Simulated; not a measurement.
What does this script print? It uses the Python package of the program (0.2.0).

Input file `input.yaml`:
```yaml
crystal:
  periodic: [false, false, false]
  atoms:
    - { symbol: C, position_ang: [-0.5664, 0.8104, -0.7243] }
    - { symbol: Al, position_ang: [1.1398, 0.0447, -0.3128] }
    - { symbol: C, position_ang: [-0.1236, -0.8983, 0.9003] }
    - { symbol: S, position_ang: [-1.5704, -0.0719, 0.4315] }
    - { symbol: H, position_ang: [-0.9201, 0.6462, -1.8005] }
    - { symbol: H, position_ang: [-0.6398, 1.9558, -0.5055] }
    - { symbol: H, position_ang: [2.711, 0.1216, -0.7207] }
    - { symbol: H, position_ang: [-0.095, -1.9706, 0.6937] }
    - { symbol: H, position_ang: [0.153, -0.6841, 2.0211] }
basis:
  gaussian: { orbitals: def2-SVP }
hamiltonian:
  xc: hf
```

Script `deck_c2h5als.py`:
```python
"""Run C2H5AlS from an input written out key by key."""

import dft as az


def main() -> None:
    session = az.Session.from_deck("input.yaml")
    r = session.plan(threads=1).execute().report

    print("reference energy %16.6f eV" % r["reference_energy_ev"])
    print("total energy     %16.6f eV" % r["free_energy_ev"])
    print("occupied orbitals outside the frozen core (up, down):", r["n_occupied"], " frozen:", r["n_frozen"], " virtual:", r["n_virtual"])
    symbols = ["C", "Al", "C", "S", "H", "H", "H", "H", "H"]


if __name__ == "__main__":
    main()
```

Output of `python deck_c2h5als.py`:
```text
reference energy    -19531.385852 eV
total energy        -19531.385852 eV
occupied orbitals outside the frozen core (up, down): [23, 23]  frozen: 0  virtual: [66, 66]
```

Total energies depend on the basis set; only differences at equal settings carry meaning. The geometry is a force-field or estimated start, not a minimum of this method, and the basis set is short of its limit. It ran for 0.7 s on 1 thread of Arm Neoverse V2, with other jobs on the host, peak memory 0.19 GiB.
